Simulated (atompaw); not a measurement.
**A PAW (atompaw) potential for Te, from input to tests**

Task: generate the file, and judge it by its logarithmic derivatives, its ghosts and its cutoff.

Program: atompaw 4.2.0.5. Reference atom: PBEsol, scalar-relativistic, spherical and spin-unpolarised. All values are calculated.

### 1 Settings

Typed settings, in words:

* element: tellurium (Te, Z = 52)
* type: PAW
* frozen core: [Kr] 4d10
* valence charge: 6
* reference configuration: 5s2 5p4
* partial waves: 5s (bound): rc 2.40 bohr; 5s channel at -0.15 Ry: rc 1.75 bohr; 5p (bound): rc 2.40 bohr; 5p channel at 4.35 Ry: rc 2.40 bohr; 5d channel at 0.35 Ry: rc 2.40 bohr; 5d channel at 0.7 Ry: rc 2.40 bohr
* local potential: bessel scheme, radius 2.20 bohr
* core correction: smooth core density matched at 2.35 bohr
* augmentation charge: besselshape compensation charge, radius 1.80 bohr; PAW radius 2.40 bohr; waves and projectors: custom polynom gramschmidtortho

An earlier all-electron run gives the scale for the radii.

All-electron outer shells of the reference configuration (PBEsol, scalar-relativistic, ld1.x):

```csv
shell,level (eV),outermost node (bohr),outermost maximum (bohr)
4p,-114.23,0.38,0.74
4d,-41.59,0.36,0.81
5s,-15.15,0.91,1.80
5p,-5.97,1.00,2.17
```

### 2 Generation

Te.input

```
Te 52
GGA-PBESOL scalarrelativistic loggrid 1500 logderivrange -3 5 201
5 5 4 0 0 0
5 1 4
0 0 0
c
c
c
c
v
c
c
c
v
c
c
2
2.40 1.80 2.20 2.35
y
-0.15
n
y
4.35
n
y
0.35
y
0.7
n
custom polynom gramschmidtortho besselshape
bessel
2.40
1.75
2.40
2.40
2.40
2.40
PWSCFOUT
UPFDX 0.0125d0 UPFXMIN -7.d0 UPFZMESH 52.d0
END
```

Launch:

```
$ atompaw < Te.input > Te.log
```

The output, the file Te (summary file):

```text
 Completed calculations for Te (AE)

 Exchange-correlation type: GGA, Perdew-Burke-Ernzerhof modified (PBEsol)

 Radial integration grid is logarithmic 
 r0 =   1.6774151E-04 h =   8.7225585E-03   n =      1500 rmax =   8.0000000E+01

 Scalar relativistic calculation

 AEatom converged in  35 iterations
   nz     =  52.00
   delta  =       8.915756209542E-17

 All Electron Orbital energies:         
  n  l      occupancy      energy
  1  0      2.0000000E+00 -2.3235329E+03
  2  0      2.0000000E+00 -3.5633240E+02
  3  0      2.0000000E+00 -7.0892884E+01
  4  0      2.0000000E+00 -1.2064521E+01
  5  0      2.0000000E+00 -1.1136611E+00
  2  1      6.0000000E+00 -3.1992610E+02
  3  1      6.0000000E+00 -5.9060635E+01
  4  1      6.0000000E+00 -8.3959708E+00
  5  1      4.0000000E+00 -4.3863717E-01
  3  2      1.0000000E+01 -4.1158928E+01
  4  2      1.0000000E+01 -3.0566579E+00

 Total energy
   Total                    :   -13583.17079964557161

 ---
 Completed calculations for Te (SC)

 Exchange-correlation type: GGA, Perdew-Burke-Ernzerhof modified (PBEsol)

 Radial integration grid is logarithmic 
 r0 =   1.6774151E-04 h =   8.7225585E-03   n =      1500 rmax =   8.0000000E+01

 Scalar relativistic calculation

 SCatom converged in   3 iterations
   nz     =  52.00
   delta  =       6.243989578169E-17

 Valence Electron Orbital energies:         
  n  l      occupancy      energy
   5  0      2.0000000E+00 -1.1136611E+00
   5  1      4.0000000E+00 -4.3863717E-01

 Total energy
   Total                    :   -13583.17079964703771
   Valence                  :     -356.51528130512986

 PAW parameters: 
       lmax =            2
         rc =    2.4000518514165696     
        irc =         1098
   rc_shape =    1.8154728700620852     
    rc_vloc =    2.2188335014053435     
    rc_core =    2.3585428573130787     
   Vloc: truncated form - Vps(r)=A.sin(qr)/r for r<rc
   Projector type: polynomial pseudization + Gram-Schmidt ortho.
   Bessel compensation charge shape zeroed at   1.8155E+00

 Number of basis functions     6
 No.   n  nodes  l      Energy         Cp coeff         Occ
  1    5    4    0   -0.1113661E+01  0.1000000E+01  0.2000000E+01
  2  999    5    0   -0.1500000E+00 -0.2978226E+04  0.0000000E+00
  3    5    3    1   -0.4386372E+00  0.1000000E+01  0.4000000E+01
  4  999    4    1    0.4350000E+01  0.1166109E+00  0.0000000E+00
  5  999    2    2    0.3500000E+00  0.1000000E+01  0.0000000E+00
  6  999    3    2    0.7000000E+00  0.2013866E-03  0.0000000E+00

 Eigenvalues of overlap operator (in the basis of projectors):
    1        6.89586786E-02
    2        1.07131285E-01
    3        1.18230247E+00
    4        2.15182830E+00
    5        7.61617203E+00
    6        1.54346546E+03

 Orbital leakage outside PAW augmentation regions
   orb  is_core?  %out_of_sphere
   1 0    T           0.00
   2 0    T          -0.00
   3 0    T           0.00
   4 0    T           0.00
   5 0    F          29.11
   2 1    T          -0.00
   3 1    T           0.00
   4 1    T           0.02
   5 1    F          54.57
   3 2    T           0.00
   4 2    T           0.49

 Summary of PAW energies
   Total valence energy     :   -356.51529516204261
   Smooth energy            :     29.23044001849495
   One center               :   -385.74573518053757
   Smooth kinetic           :      4.91884455138991
   Vloc energy              :      5.32747139574723
   Smooth exch-corr         :     -5.02356980127209
   One-center xc            :   -340.16559262844140

  Detected negative values for pseudo core + nhat
    which may cause trouble 
  Please try reducing rc_core and or adjusting compensation charge shape
```

It took 2.2 s on 1 thread of AMD EPYC 9R45, shared host.

All-electron and pseudo partial waves u(r) = r·R(r), from the program's wave files:

```csv
r (bohr),5s AE,5s PS,5p AE,5p PS
0.092,-0.1653,0.0684,-0.0894,0.0032
0.185,0.1855,0.1371,0.1621,0.0129
0.277,0.2321,0.2042,0.1711,0.0286
0.369,-0.0022,0.2701,0.0064,0.0502
0.462,-0.2519,0.3351,-0.1723,0.0777
0.554,-0.3847,0.3972,-0.2827,0.1098
0.646,-0.3897,0.4568,-0.3127,0.1462
0.738,-0.2990,0.5134,-0.2770,0.1863
0.831,-0.1513,0.5670,-0.1964,0.2298
0.923,0.0169,0.6161,-0.0928,0.2749
1.015,0.1840,0.6607,0.0198,0.3211
1.108,0.3380,0.7008,0.1323,0.3682
1.200,0.4689,0.7351,0.2365,0.4141
1.292,0.5758,0.7638,0.3300,0.4586
1.385,0.6597,0.7866,0.4122,0.5011
1.477,0.7207,0.8029,0.4811,0.5400
1.569,0.7622,0.8128,0.5380,0.5750
1.662,0.7873,0.8163,0.5843,0.6059
1.754,0.7980,0.8134,0.6198,0.6316
1.846,0.7971,0.8045,0.6462,0.6520
1.938,0.7868,0.7899,0.6645,0.6670
2.031,0.7689,0.7699,0.6759,0.6768
2.123,0.7455,0.7457,0.6811,0.6813
2.215,0.7178,0.7178,0.6810,0.6811
2.308,0.6867,0.6867,0.6765,0.6765
2.400,0.6541,0.6541,0.6684,0.6684
```

### 3 Does it scatter like the atom?

Taken from the files of the generation run. The phase is arctan(r·u′/u) with u = r·R, unwrapped, with energies in Ry. A pole is an energy at which the radial function vanishes at the test radius. The pseudo phase is shifted by a multiple of π to meet the all-electron one at the reference energy. Levels narrower than the energy grid can be missing from the poles. The last column is the largest difference on the grid between −1 and +1 Ry.

| channel | radius (bohr) | reference (Ry) | poles AE | poles PS | window around the reference with phases within 0.05 rad (Ry) | largest difference near zero (rad) |
| --- | --- | --- | --- | --- | --- | --- |
| s | 2.40 | -1.11 | 0.37 | 0.37, 1.10 | below 1.0 | 0.005 |
| p | 2.40 | -0.44 | 1.83 | 1.82 | the whole range | 0.001 |
| d | 2.40 | 0.35 | -3.00, 4.38 | -0.82, 4.79 | above -0.7 | 3.029 |

Phases (rad) along the scan:

```
E (Ry)    d AE    d PS    p AE    p PS
 -3.00  -1.568   1.340   1.268   1.267
 -2.52  -1.778   1.321   1.222   1.221
 -2.04  -1.821   1.297   1.150   1.149
 -1.56  -1.860   1.264   1.022   1.021
 -1.08  -1.907   1.214   0.738   0.738
 -0.60  -1.972  -1.964  -0.008  -0.008
 -0.12  -2.077  -2.077  -0.900  -0.900
  0.36  -2.271  -2.271  -1.264  -1.265
  0.84  -2.702  -2.702  -1.421  -1.422
  1.32  -3.514  -3.511  -1.509  -1.509
  1.80  -4.117  -4.112  -1.568  -1.568
  2.28  -4.385  -4.377  -1.613  -1.614
  2.76  -4.519  -4.509  -1.653  -1.654
  3.24  -4.600  -4.587  -1.692  -1.693
  3.72  -4.656  -4.639  -1.735  -1.735
  4.20  -4.698  -4.676  -1.787  -1.787
  4.68  -4.734  -4.706  -1.858  -1.858
```

### 4 Cutoff and ghost test in a Bessel basis

This step uses the generator's waves and projectors in a separate script. Basis: spherical Bessel functions vanishing at 20 bohr, q² up to the cutoff; potential fixed at the reference.

All-electron valence levels (Ry): 5s -1.1137, 5p -0.4386. The lowest levels of each channel (Ry) by cutoff; the last column sums, over occupied levels, occupation times the distance from the level at 400 Ry. A positive value at high cutoff is not a bound level.

| cutoff (Ry) | s #1 | p #1 | d #1 | f #1 | Σ f·Δε (mRy) |
| --- | --- | --- | --- | --- | --- |
| 6 | -1.1127 | -0.4379 | 0.0586 | 0.1131 | 4.9 |
| 8 | -1.1132 | -0.4382 | 0.0586 | 0.1131 | 2.8 |
| 10 | -1.1135 | -0.4382 | 0.0586 | 0.1131 | 2.0 |
| 12 | -1.1136 | -0.4385 | 0.0586 | 0.1131 | 0.9 |
| 15 | -1.1136 | -0.4386 | 0.0586 | 0.1131 | 0.2 |
| 18 | -1.1136 | -0.4386 | -0.4348 | 0.1131 | 0.1 |
| 400 | -1.1137 | -0.4386 | -0.8068 | 0.1131 | 0.0 |

The sum stays within 10 mRy from 6 Ry or less and within 1 mRy from 12 Ry. The sum leaves out empty levels, which can need more. Ghost test: ghost state, bound below the all-electron valence or empty levels of the same l: d at -11.0 eV.

### 5 Results

| quantity | value |
| --- | --- |
| cutoffs for 10 and 1 mRy, occupied levels | 6 Ry or less and 12 Ry |
| bound ghosts | d at -10.98 eV |
| largest phase difference near zero energy, channels read | 3.029 rad |
| lowest eigenvalue of the overlap (Bessel basis) | 0.025 (s) |
| share of valence orbitals outside the PAW sphere | 5s 29 %, 5p 55 % |
| UPF file | not written |

In words: It has a bound ghost (d), a state that the atom doesn't have, and that rules the file out. The potential is soft on the atom: the looser tolerance needs 6 Ry or less. Of the channels read, d scatters worst near zero energy, by up to 3.03 rad (at the energies tabulated). A step near π is an extra or missing state, not a misfit of shape. The pseudo curves have poles with no partner nearby in the atom's: s at 1.10 Ry, d at -0.82 Ry. At positive energy that is a spurious or a displaced resonance. The pseudo core plus compensation charge is negative at some radii, so no UPF file was written. All of this concerns the isolated atom, not yet a solid.
